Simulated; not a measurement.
# V2MoS4: from a guess to a relaxed structure

Aim: relax a trial structure of V2MoS4 and see where it ends.

Computed with an electronic-structure code (DFT PBE, scalar-relativistic, plane waves, PAW, unless a step's input says otherwise).

### 1 Starting point

The structure is hexagonal, space group P6/mmm (No. 191). Conventional cell: a = 4.692 Å, b = 4.692 Å, c = 8.879 Å, α = 90.00°, β = 90.00°, γ = 120.00°. V (site symmetry 6mm) is surrounded by 1 S at 2.21 Å and 1 Mo at 2.23 Å. Mo (site symmetry 6/mmm) is surrounded by 2 V at 2.23 Å and 6 S at 2.35 Å. S (site symmetry mmm) is surrounded by 4 S at 2.35 Å and 2 Mo at 2.35 Å. Around S (site symmetry 6/mmm) lie 2 V at 2.21 Å.

As a file:

```cif
data_structure
_symmetry_space_group_name_H-M 'P6/mmm'
_symmetry_Int_Tables_number 191
_cell_length_a 4.6918
_cell_length_b 4.6918
_cell_length_c 8.8790
_cell_angle_alpha 90.000
_cell_angle_beta 90.000
_cell_angle_gamma 120.000
_cell_volume 169.27
loop_
_atom_site_label
_atom_site_type_symbol
_atom_site_symmetry_multiplicity
_atom_site_Wyckoff_symbol
_atom_site_fract_x
_atom_site_fract_y
_atom_site_fract_z
_atom_site_occupancy
V1 V 2 e 0.00000 0.00000 0.25124 1
Mo1 Mo 1 a 0.00000 0.00000 0.00000 1
S1 S 3 f 0.50000 0.00000 0.00000 1
S2 S 1 b 0.00000 0.00000 0.50000 1
```

Recipe of the guess: random cell by space group and Wyckoff sites (P6/mmm, No. 191). Lengths come from tabulated atomic sizes and are only a guess.

### 2 Probe: one point on a coarse mesh

input.yaml reads:

```yaml
crystal:
  lattice:
    - [4.69179804, 0.0, 0.0]
    - [-2.34589902, 4.06321629, 0.0]
    - [0.0, 0.0, 8.87902872]
  atoms:
    - { symbol: V, position: [0.0, 0.0, 0.2512352], spin: 2.0 }
    - { symbol: V, position: [0.0, 0.0, 0.7487648], spin: 2.0 }
    - { symbol: Mo, position: [0.0, 0.0, 0.0], spin: 1.0 }
    - { symbol: S, position: [0.5, 0.0, 0.0] }
    - { symbol: S, position: [0.0, 0.5, 0.0] }
    - { symbol: S, position: [0.5, 0.5, 0.0] }
    - { symbol: S, position: [0.0, 0.0, 0.5] }
basis:
  ecutwfc: 420
kpoints:
  mp_grid: { grid: [6, 6, 2] }
hamiltonian:
  xc: pbe
scf:
  occupations: { method: gaussian, width: 0.1 }
  lower_state_search: "off"
output:
  forces: true
  stress: true
  eigenvalues: true
  populations: true
magnetization:
  spin_polarized: true
```

Run with:

```
$ dft run input.yaml --threads 1 --pin off --max-ram 2560MiB --backend cpu --events-out ev --progress --plain --runs-dir out
```

The program printed (excerpt; [...] marks lines left out):

```text
Warning: RAYON_NUM_THREADS=1 ignored (pool sized by the plan → 1); use --threads N
[...]
Pseudopotentials: kind: paw
Pseudopotential: V, paw, valence charge 13, recommended cutoff 420 eV (normal), V.paw
Pseudopotential: Mo, paw, valence charge 14, recommended cutoff 420 eV (normal), Mo.paw
Pseudopotential: S, paw, valence charge 6, recommended cutoff 420 eV (normal), S.paw
Functional definition: PBE
[...]
Crystal: 7 atoms, lattice volume = 169.268 Å³
Basis set: ecut = 420 eV, 3275 PW (Γ), exchange–correlation on 64×64×120 points (8 copies of the dense FFT grid, shifted against one another)
Bands: 42, of which v1, the nominal top of the filled ones, is band 32 counted from 1 (31 counted from 0)
Symmetry: 24 space group operations
Space group: P6/mmm (ITA 191), of the structure as read, at distance tolerance 5.5e-5 Å
Magnetic group: BNS 191.233 (UNI 1463), of the structure as read, at distance tolerance 5.5e-5 Å
k-points: 14 of 72
[...]
Starting moments: Σ|m| = 5 μB on 3 of 7 sites
[...]
SCF iter   1: F=—  HF=-14390.582334 eV  |F-HF|=—  |Δ(HF+E_count)|=         —  Δρ=1.27e-1 (↑1.27e-1 ↓6.85e-2)  dr2=1.47e2  dr2_m=1.98e0  M=6.430 μB ∫|m|=6.441 μB  β_m=0.30  ethr=3.10e-3  ⟨swp⟩=6.1  Hψ=4583  notcnv=0
[...]
spin=Collinear: Kerker preconditioning applied to the charge; magnetization (m = ρ↑ − ρ↓) channel mixes plain (no charge-response kernel on spin).
[...]
SCF converged after 21 iterations
an eigenvalue changed by more than its tolerance at an iteration that met the thresholds in force, so the SCF went on 1 time: the last check found none over its tolerance
Magnetization: 5.1152 μB (34.5576 up, 29.4424 down)
Absolute magnetization: 6.3448 μB (∫|ρ↑−ρ↓|, with the PAW one-centre terms)
Spin contamination: 0.3056 ħ² per cell (⟨S²⟩ above its minimum at these occupations)
[...]
Free energy (F): -14380.733187 eV
[...]
E sigma→0 (E₀):  -14380.714734 eV
Entropy (-TS):   -0.036905 eV (-5.272 meV/atom)
Fermi energy:    6.820109 eV
[...]
--- Forces (eV/Å), atoms counted from 1 ---
  atom   1  V     -0.00000000     0.00000000     1.73902237
  atom   2  V      0.00000000     0.00000000    -1.73902237
  atom   3  Mo    -0.00000000     0.00000000     0.00000000
  atom   4  S     -0.00000000     0.00000000     0.00000000
  atom   5  S      0.00000000    -0.00000000     0.00000000
  atom   6  S      0.00000000     0.00000000     0.00000000
  atom   7  S     -0.00000000    -0.00000000     0.00000000
[...]
--- Stress (GPa, compression-positive) ---
       18.918981       0.000000      -0.000000
        0.000000      18.918981       0.000000
       -0.000000       0.000000       9.502262
  P = ⅓ Tr σ = 15.7801 GPa (157.801 kbar)
--- Band table (eV; the first three rows and the last of 28) ---
[...]
--- Löwdin populations: 7 sites ---
  site symbol       q [e]    m [muB]
     0      V     12.3071     2.8558
     1      V     12.3071     2.8558
     2     Mo     14.2351    -0.3209
     3      S      5.9672    -0.0372
     4      S      5.9672    -0.0372
     5      S      5.9672    -0.0372
     6      S      6.5826    -0.2585
  spilling = 0.010415 (of n_electrons = 64.000000)
```

Run time: 37 s. Hardware: 1 thread of Intel Xeon at 2.70GHz, shared host; peak memory 0.55 GiB.

Site by site:

```csv
atom,moment in the atom's sphere (μB),Löwdin electrons
V1,1.99,12.31
V2,1.99,12.31
Mo3,-0.24,14.24
S4,-0.02,5.97
S5,-0.02,5.97
S6,-0.02,5.97
S7,-0.13,6.58
```

The Löwdin counts miss 0.67 of the 64 electrons, which the atomic orbitals do not span, so they are no charges.

The probe gives pressure 15.8 GPa, largest force 1.74 eV/Å, gap on this mesh none (metal). A cheap, loose relaxation comes first.

### 3 A loose first relaxation

Edit input.yaml of step 2 so:

```diff
@@ -29 +29,6 @@
   spin_polarized: true
+relax:
+  adjacent_minimum: "off"
+  f_tol: 0.04
+  max_steps: 70
+  cell: { stress_tol: 0.4 }
```

Run with:

```
$ dft run input.yaml --threads 1 --pin off --max-ram 2560MiB --backend cpu --events-out ev --progress --plain --runs-dir out
```

The program printed:

```text
Warning: RAYON_NUM_THREADS=1 ignored (pool sized by the plan → 1); use --threads N
Engine: dft, x86_64-unknown-linux-gnu
[... 5 set-up lines as earlier in the session ...]
  parameter kappa = 0.804
  parameter beta = 0.06672455060314922
  exchange = pbe_x(kappa = kappa, mu = beta*pi^2/3)
  correlation = pbe_c(beta = beta)
Crystal: 7 atoms, lattice volume = 169.268 Å³
Basis set: ecut = 420 eV, 3275 PW (Γ), exchange–correlation on 64×64×120 points (8 copies of the dense FFT grid, shifted against one another)
Bands: 42, of which v1, the nominal top of the filled ones, is band 32 counted from 1 (31 counted from 0)
[... 2 set-up lines as earlier in the session ...]
Magnetic group: BNS 191.233 (UNI 1463), of the structure as read, at distance tolerance 5.5e-5 Å
k-points: 14 of 72
Non-local potential: V, projectors of the file, l = 0: 3, l = 1: 2, l = 2: 3, l = 3: 1
Non-local potential: Mo, projectors of the file, l = 0: 3, l = 1: 2, l = 2: 2, l = 3: 1
Non-local potential: S, projectors of the file, l = 0: 2, l = 1: 2, l = 2: 2
PAW form: soft (Blöchl's): semilocal exchange-correlation on the pseudo side does not see the compensation charge
PAW one-centre angular grid: V, 590 points (default); XC on 64 Gauss nodes
PAW one-centre angular grid: Mo, 590 points (default); XC on 64 Gauss nodes
PAW one-centre angular grid: S, 110 points (default); XC on 64 Gauss nodes
Initial density: superposition of atomic densities (chi_scale 0.1, normalization cell, long waves kept (reshape's long-wave potential 0.39 eV rms))
Starting moments: Σ|m| = 5 μB on 3 of 7 sites
Initial wavefunctions: pseudopotential atomic-orbital guess
Functional: x = pbe(κ = 0.804, μ = 0.2195149727645171), c = pbe(β = 0.06672455060314922)
SCF iter   1: F=—  HF=-14390.582319 eV  |F-HF|=—  |Δ(HF+E_count)|=         —  Δρ=1.27e-1 (↑1.27e-1 ↓6.85e-2)  dr2=1.47e2  dr2_m=1.98e0  M=6.430 μB ∫|m|=6.441 μB  β_m=0.30  ethr=3.10e-3  ⟨swp⟩=6.1  Hψ=4583  notcnv=0
preconditioner: auto → Kerker (q_TF=auto, 2.320 Å⁻¹)  [metal: Δε(μ)=0.031 eV  Ē_g=6.615 eV  σ=0.100 eV  W_gap=0.17  n_scr=36 (ndim 8)  ℏωp=18.1 eV  f_vac=0.135  D(μ)=7.27/eV (n_scr^D=66)]
spin=Collinear: Kerker preconditioning applied to the charge; magnetization (m = ρ↑ − ρ↓) channel mixes plain (no charge-response kernel on spin).
SCF iter   2: F=—  HF=-14383.556626 eV  |F-HF|=—  |Δ(HF+E_count)|=    7.03e0  Δρ=8.55e-2 (↑8.55e-2 ↓3.54e-2)  dr2=2.51e1  dr2_m=1.96e0  M=3.496 μB ∫|m|=3.708 μB  β_m=0.30  ethr=3.10e-3  ⟨swp⟩=4.0  Hψ=2965  notcnv=0  defer=78
SCF iter   3: F=—  HF=-14381.274487 eV  |F-HF|=—  |Δ(HF+E_count)|=    2.28e0  Δρ=2.69e-2 (↑2.69e-2 ↓1.78e-2)  dr2=4.76e0  dr2_m=3.76e-1  M=5.071 μB ∫|m|=5.505 μB  β_m=0.30  ethr=3.10e-3  ⟨swp⟩=3.1  Hψ=2690  notcnv=0  defer=38
SCF iter   4: F=—  HF=-14380.630323 eV  |F-HF|=—  |Δ(HF+E_count)|=   6.44e-1  Δρ=1.43e-2 (↑1.03e-2 ↓1.43e-2)  dr2=5.90e-1  dr2_m=1.75e-1  M=4.926 μB ∫|m|=5.503 μB  β_m=0.30  ethr=3.10e-3  ⟨swp⟩=2.6  Hψ=2414  notcnv=0  defer=42
SCF iter   5: F=—  HF=-14380.644649 eV  |F-HF|=—  |Δ(HF+E_count)|=   1.43e-2  Δρ=1.07e-2 (↑8.14e-3 ↓1.07e-2)  dr2=2.91e-1  dr2_m=1.06e-1  M=4.945 μB ∫|m|=5.624 μB  β_m=0.30  ethr=9.22e-4  ⟨swp⟩=2.1  Hψ=1503  notcnv=0  defer=41
SCF iter   6: F=—  HF=-14380.642536 eV  |F-HF|=—  |Δ(HF+E_count)|=   2.11e-3  Δρ=6.41e-3 (↑6.27e-3 ↓6.41e-3)  dr2=1.06e-1  dr2_m=5.17e-2  M=4.906 μB ∫|m|=5.631 μB  β_m=0.30  ethr=4.54e-4  ⟨swp⟩=2.3  Hψ=1804  notcnv=0  defer=41
SCF iter   7: F=—  HF=-14380.673647 eV  |F-HF|=—  |Δ(HF+E_count)|=   3.11e-2  Δρ=9.87e-3 (↑9.87e-3 ↓5.00e-3)  dr2=1.27e-1  dr2_m=7.20e-2  M=5.060 μB ∫|m|=5.941 μB  β_m=0.30  ethr=1.65e-4  ⟨swp⟩=2.6  Hψ=2121  notcnv=0  defer=48
SCF iter   8: F=—  HF=-14380.691406 eV  |F-HF|=—  |Δ(HF+E_count)|=   1.78e-2  Δρ=4.79e-3 (↑4.79e-3 ↓3.89e-3)  dr2=2.21e-2  dr2_m=2.72e-2  M=5.027 μB ∫|m|=5.929 μB  β_m=1.00  ethr=1.65e-4  ⟨swp⟩=2.2  Hψ=1837  notcnv=0  defer=50
SCF iter   9: F=—  HF=-14380.723432 eV  |F-HF|=—  |Δ(HF+E_count)|=   3.20e-2  Δρ=2.91e-3 (↑2.91e-3 ↓1.65e-3)  dr2=1.54e-2  dr2_m=6.08e-3  M=5.111 μB ∫|m|=6.202 μB  β_m=1.00  ethr=3.46e-5  ⟨swp⟩=2.0  Hψ=2034  notcnv=0  defer=50
SCF iter  10: F=—  HF=-14380.726595 eV  |F-HF|=—  |Δ(HF+E_count)|=   3.16e-3  Δρ=8.29e-4 (↑8.29e-4 ↓5.29e-4)  dr2=3.17e-3  dr2_m=3.69e-4  M=5.122 μB ∫|m|=6.276 μB  β_m=0.30  ethr=2.40e-5  ⟨swp⟩=2.0  Hψ=1659  notcnv=0  defer=50
Mixer restart at iter 10: flushing history
spin-set hold released at iteration 10 (site moments contracting): the magnetisation degrees of freedom join the quasi-Newton model from the next iteration; the mixer history was flushed
SCF iter  11: F=—  HF=-14380.729416 eV  |F-HF|=—  |Δ(HF+E_count)|=   2.82e-3  Δρ=5.59e-4 (↑4.92e-4 ↓5.59e-4)  dr2=1.15e-3  dr2_m=2.29e-4  M=5.115 μB ∫|m|=6.279 μB  β_m=0.56  ethr=4.95e-6  ⟨swp⟩=1.4  Hψ=1231  notcnv=0  defer=50
SCF iter  12: F=—  HF=-14380.733480 eV  |F-HF|=—  |Δ(HF+E_count)|=   4.06e-3  Δρ=1.86e-3 (↑1.86e-3 ↓2.33e-4)  dr2=1.22e-2  dr2_m=1.24e-3  M=5.143 μB ∫|m|=6.347 μB  β_m=0.30  ethr=1.80e-6  ⟨swp⟩=2.0  Hψ=1925  notcnv=0  defer=50  recentre
SCF iter  13: F=—  HF=-14380.732818 eV  |F-HF|=—  |Δ(HF+E_count)|=   6.62e-4  Δρ=3.23e-4 (↑2.69e-4 ↓3.23e-4)  dr2=5.58e-4  dr2_m=9.39e-5  M=5.118 μB ∫|m|=6.316 μB  β_m=0.62  ethr=1.80e-6  ⟨swp⟩=2.0  Hψ=1903  notcnv=0  defer=50
SCF iter  14: F=—  HF=-14380.733483 eV  |F-HF|=—  |Δ(HF+E_count)|=   6.65e-4  Δρ=1.33e-4 (↑1.33e-4 ↓8.57e-5)  dr2=2.24e-4  dr2_m=1.01e-5  M=5.118 μB ∫|m|=6.343 μB  β_m=0.69  ethr=8.72e-7  ⟨swp⟩=2.0  Hψ=1561  notcnv=0  defer=50
SCF iter  15: F=—  HF=-14380.733552 eV  |F-HF|=—  |Δ(HF+E_count)|=   6.90e-5  Δρ=6.35e-5 (↑4.70e-5 ↓6.35e-5)  dr2=6.88e-5  dr2_m=2.65e-6  M=5.116 μB ∫|m|=6.348 μB  β_m=0.84  ethr=3.50e-7  ⟨swp⟩=2.0  Hψ=1485  notcnv=0  defer=50
SCF iter  16: F=—  HF=-14380.733186 eV  |F-HF|=—  |Δ(HF+E_count)|=   3.66e-4  Δρ=4.11e-5 (↑4.11e-5 ↓3.58e-5)  dr2=2.64e-5  dr2_m=7.36e-7  M=5.116 μB ∫|m|=6.349 μB  β_m=0.92  ethr=1.08e-7  ⟨swp⟩=2.0  Hψ=1410  notcnv=0  defer=50
SCF iter  17: F=—  HF=-14380.733186 eV  |F-HF|=—  |Δ(HF+E_count)|=   3.16e-7  Δρ=1.19e-5 (↑8.43e-6 ↓1.19e-5)  dr2=1.04e-6  dr2_m=6.70e-8  M=5.115 μB ∫|m|=6.347 μB  β_m=0.96  ethr=4.12e-8  ⟨swp⟩=2.0  Hψ=1587  notcnv=0  defer=50
SCF iter  18: F=—  HF=-14380.733186 eV  |F-HF|=—  |Δ(HF+E_count)|=   4.06e-7  Δρ=5.59e-6 (↑5.59e-6 ↓3.07e-6)  dr2=1.95e-7  dr2_m=6.56e-9  M=5.115 μB ∫|m|=6.346 μB  β_m=0.98  ethr=1.63e-9  ⟨swp⟩=2.1  Hψ=1578  notcnv=0  defer=50
SCF iter  19: F=—  HF=-14380.733187 eV  |F-HF|=—  |Δ(HF+E_count)|=   1.11e-7  Δρ=6.56e-6 (↑6.56e-6 ↓1.86e-6)  dr2=1.91e-7  dr2_m=1.14e-8  M=5.115 μB ∫|m|=6.346 μB  β_m=0.99  ethr=1.56e-10  ⟨swp⟩=9.9  Hψ=5004  notcnv=0
iter 20 did not close the SCF: its close was put off until two iterations running show no level that it waits for move by more than its bar (scf_convergence_deferred on its scf_iter line)
SCF iter  20: F=-14380.733186 eV  HF=-14380.733187 eV  |F-HF|=8.13e-8  |Δ(HF+E_count)|=   5.34e-9  Δρ=4.81e-6 (↑4.81e-6 ↓1.25e-6)  dr2=9.23e-8  dr2_m=5.90e-9  M=5.115 μB ∫|m|=6.346 μB  β_m=1.00  ethr=1.56e-10  ⟨swp⟩=2.0  Hψ=3299  notcnv=0
SCF iter  21: F=-14380.733187 eV  HF=-14380.733187 eV  |F-HF|=3.53e-10  |Δ(HF+E_count)|=   2.41e-9  Δρ=4.59e-7 (↑4.59e-7 ↓2.51e-7)  dr2=1.87e-9  dr2_m=4.77e-11  M=5.115 μB ∫|m|=6.346 μB  ethr=1.44e-10  ⟨swp⟩=2.0  Hψ=3400  notcnv=0
SCF 1 converged in 21 iterations: F = -14380.733187 eV  dr2 = 1.87e-9
relax step   1: F+E_penalty+E_count = -14380.73318654 eV  Δ(F+E_penalty+E_count) = +0.000e0 eV  max|allowed force component| = 1.739e0 eV/Å  Δτ_max = 0.0000 Å  P = +15.780 GPa  Ω = 169.268 Å³  (21 SCF iters, dr2 threshold 1.00e-7 eV, accepted)
[... from here on, the SCF cycles and remarks between the steps are left out ...]
relax step   2: F+E_penalty+E_count = -14382.33105562 eV  Δ(F+E_penalty+E_count) = -1.598e0 eV  max|allowed force component| = 5.142e-1 eV/Å  Δτ_max = 0.0518 Å  P = +5.213 GPa  Ω = 191.607 Å³  energy of the carried Pulay correction = -2.971e-3 eV  (14 SCF iters, dr2 threshold 7.00e-7 eV, accepted)
relax step   3: F+E_penalty+E_count = -14382.65461487 eV  Δ(F+E_penalty+E_count) = -3.236e-1 eV  max|allowed force component| = 6.500e-2 eV/Å  Δτ_max = 0.0220 Å  P = +1.449 GPa  Ω = 204.875 Å³  energy of the carried Pulay correction = -4.568e-3 eV  (16 SCF iters, dr2 threshold 7.00e-7 eV, accepted)
relax step   4: F+E_penalty+E_count = -14382.69527634 eV  Δ(F+E_penalty+E_count) = -4.066e-2 eV  max|allowed force component| = 1.909e-1 eV/Å  Δτ_max = 0.0000 Å  P = -0.418 GPa  Ω = 213.557 Å³  energy of the carried Pulay correction = -5.554e-3 eV  (15 SCF iters, dr2 threshold 7.00e-7 eV, accepted)
relax step   5: F+E_penalty+E_count = -14382.70513628 eV  Δ(F+E_penalty+E_count) = -9.860e-3 eV  max|allowed force component| = 4.925e-2 eV/Å  Δτ_max = 0.0284 Å  P = -0.149 GPa  Ω = 212.033 Å³  energy of the carried Pulay correction = -5.384e-3 eV  (14 SCF iters, dr2 threshold 7.00e-7 eV, accepted)
relax step   6: F+E_penalty+E_count = -14382.70607752 eV  Δ(F+E_penalty+E_count) = -9.412e-4 eV  max|allowed force component| = 2.521e-2 eV/Å  Δτ_max = 0.0192 Å  P = +0.031 GPa  Ω = 211.412 Å³  energy of the carried Pulay correction = -5.315e-3 eV  (14 SCF iters, dr2 threshold 1.52e-7 eV, accepted)
relax step   7: F+E_penalty+E_count = -14382.72861284 eV  Δ(F+E_penalty+E_count) = -2.254e-2 eV  max|allowed force component| = 2.501e-2 eV/Å  Δτ_max = 0.0000 Å  P = +0.240 GPa  Ω = 211.412 Å³  stress off target by 2.52e-1 GPa  SCF on the basis re-selected at this cell (its energy is not comparable with the rows above)  (9 SCF iters)
basis re-selected at this cell: Δ(F+E_penalty+E_count) = -2.254e-2 eV, ΔP = +0.209 GPa vs the last step (what re-selecting the basis moved, of the pressure what is left beyond the Pulay correction that the steps carried, after the strain that the cell walked since its last selection, with what the two solves' SCF thresholds leave and, on support functions, any second-order correction that the steps lacked; it is no measure of the basis error at this ecutwfc). The dense FFT grid was sized anew with the basis: this SCF ran on 36×36×64 points, the steps before it on 32×32×60, so part of this shift can come from that change (see relax.cell in the input reference). This SCF's stress stands 2.52e-1 GPa from its target on what of the cell is left free (relax.cell.stress_tol is 4.00e-1 GPa) and its largest allowed force component is 2.50e-2 eV/Å (relax.f_tol is 4.00e-2 eV/Å): within both
SCF converged after 9 iterations
Magnetization: 4.5859 μB (34.2930 up, 29.7070 down)
Absolute magnetization: 6.5601 μB (∫|ρ↑−ρ↓|, with the PAW one-centre terms)
Spin contamination: 0.5189 ħ² per cell (⟨S²⟩ above its minimum at these occupations)
Per-site moments (μB) at R_I (Å): [(2.0029354782201296, 0.9204032849293353), (2.0029354782201305, 0.9204032849293358), (-0.4638429504622464, 0.9518436397056457), (-0.04279048196634183, 1.0695694898028045), (-0.04279048196634195, 1.0695694898028045), (-0.04279048196634169, 1.0695694898028045), (-0.12860750583619285, 0.9204032849293353)]
Free energy (F): -14382.728613 eV
Harris-Foulkes:  -14382.728613 eV  (|F-HF|=1.08e-8)
Internal energy: -14382.665917 eV  (E = F + TS)
E sigma→0 (E₀):  -14382.697265 eV
Entropy (-TS):   -0.062695 eV (-8.956 meV/atom)
Fermi energy:    4.456886 eV
--- Per-component energies (eV) ---
  E_band       = -941.005476
  E_kinetic    = 1536.784438
  E_local      = -8086.975767  (includes V_loc(G=0)·N_el)
  E_nonlocal   = 184.964138
  E_hartree    = 3448.163545
  E_xc         = -824.125898
  E_vxc        = -897.645620  (∫ρ·V_xc dr)
  E_paw        = -7837.956524  (= ΣΔE_a)
  E_vpaw       = -574.456443  (= ΣTr[D̂ρ^β])
  E_aug_tail   = 0.000607  (compensation charges beyond the density's cutoff)
  E_ewald      = -2803.520457
  E_smearing   = -0.062695  (= −TS)
  E_closure    = 0.000000  (closes the sum)
  Σ components = -14382.728613   (vs F -14382.728613, Δ=0.00e0)
--- Forces (eV/Å), atoms counted from 1 ---
  atom   1  V      0.00000000    -0.00000000     0.02500588
  atom   2  V     -0.00000000     0.00000000    -0.02500588
  atom   3  Mo     0.00000000     0.00000000     0.00000000
  atom   4  S     -0.00000000    -0.00000000     0.00000000
  atom   5  S      0.00000000     0.00000000     0.00000000
  atom   6  S     -0.00000000     0.00000000     0.00000000
  atom   7  S      0.00000000     0.00000000     0.00000000
  max |Σ_I F_I| component: 5.59e-31 eV/Å
--- Stress (GPa, compression-positive) ---
        0.251882       0.000000       0.000000
       -0.000000       0.251882      -0.000000
        0.000000      -0.000000       0.215778
  P = ⅓ Tr σ = 0.2398 GPa (2.398 kbar)
--- Band table (eV; the first three rows and the last of 28) ---
  k-point 0 ↑: bands = ["-60.3282", "-60.3244", "-56.1194", "-34.3653", "-34.2453", "-34.2453", "-34.2429", "-34.2429", "-34.2341", "-30.4953", "-30.4953", "-29.7516", "-11.2922", "-7.4630", "-7.4241", "-7.4241", "-3.1320", "-1.2571", "-1.2571", "-0.5948", "0.5478", "2.1579", "2.1579", "2.2063", "2.2552", "2.2552", "2.8566", "2.8566", "3.7036", "4.0929", "4.0929", "4.5844", "4.6249", "4.6249", "4.8336", "4.8336", "5.1859", "5.2800", "5.2800", "5.7011", "5.7011", "5.7542"]
[... 3 lines left out ...]
--- Relaxed structure (6 steps of the walk, 6 accepted, 1 SCFs on fresh bases) ---
  F+E_penalty+E_count = -14382.72861284 eV   max|allowed force component| = 2.501e-2 eV/Å   (the final SCF, on the basis selected at the relaxed cell)
  cell:  # Å, volume = 211.4121 Å³
    - [5.185791465710569, -3.4848194113063885e-33, -1.1081884842078594e-17]
    - [-2.5928957328552844, 4.49102714803389, 5.540942421039297e-18]
    - [-2.0971996870002637e-17, -4.121795548992433e-34, 9.07756084671506]
  atoms:
    - { symbol: V, position: [-1.0375725596517593e-19, -1.862109425394694e-35, 0.25419821156635636] }
    - { symbol: V, position: [1.037572559651742e-19, -2.8213779172646877e-36, 0.7458017884336438] }
    - { symbol: Mo, position: [-9.260635423363683e-34, -2.08217690294134e-34, 1.4836824602749686e-67] }
    - { symbol: S, position: [0.5, 4.4577771092782026e-35, 0.0] }
    - { symbol: S, position: [1.2342672580590608e-36, 0.5, 0.0] }
    - { symbol: S, position: [0.5, 0.5, 0.0] }
    - { symbol: S, position: [-7.703719777548943e-34, 1.7492543087041068e-34, 0.5] }
--- Löwdin populations: 7 sites ---
  site symbol       q [e]    m [muB]
     0      V     12.1974     2.7959
     1      V     12.1974     2.7959
     2     Mo     14.0592    -0.6341
     3      S      6.1645    -0.0587
     4      S      6.1645    -0.0587
     5      S      6.1645    -0.0587
     6      S      6.6380    -0.2585
  spilling = 0.006476 (of n_electrons = 64.000000)
```

It took 3.3 min on 1 thread of Intel Xeon at 2.70GHz, shared host; peak memory 0.64 GiB.

Step by step:

| step | energy from step 1 (eV/cell) | largest force component (eV/Å) | pressure (GPa) | volume (Å³) |
| --- | --- | --- | --- | --- |
| 1 | 0.0000 | 1.7390 | 15.78 | 169.27 |
| 2 | -1.5979 | 0.5142 | 5.21 | 191.61 |
| 3 | -1.9214 | 0.0650 | 1.45 | 204.88 |
| 4 | -1.9621 | 0.1909 | -0.42 | 213.56 |
| 5 | -1.9719 | 0.0493 | -0.15 | 212.03 |
| 6 | -1.9729 | 0.0252 | 0.03 | 211.41 |
| 7 | -1.9954 | 0.0250 | 0.24 | 211.41 |

Step 1 is the start. Step 7 repeats the geometry before it on a plane-wave basis chosen anew for that cell, so its energy need not be comparable with the rows above.

|  | before | after | change |
| --- | --- | --- | --- |
| a (Å) | 4.692 | 5.186 | +10.5 % |
| b (Å) | 4.692 | 5.186 | +10.5 % |
| c (Å) | 8.879 | 9.078 | +2.2 % |
| volume (Å³/atom) | 24.18 | 30.20 | +24.9 % |
| shortest distance (Å) | 2.209 | 2.231 | +1.0 % |
| space group (0.01 Å) | P6/mmm | P6/mmm | same |

The run keeps the 24 symmetry operations of the start, so it could not have lowered the symmetry.

By site:

```csv
atom,moment in the atom's sphere (μB),Löwdin electrons
V1,2.00,12.20
V2,2.00,12.20
Mo3,-0.46,14.06
S4,-0.04,6.16
S5,-0.04,6.16
S6,-0.04,6.16
S7,-0.13,6.64
```

The Löwdin counts miss 0.41 of the 64 electrons, which the atomic orbitals do not span, so they are no charges.

[end of part 1 of 2]
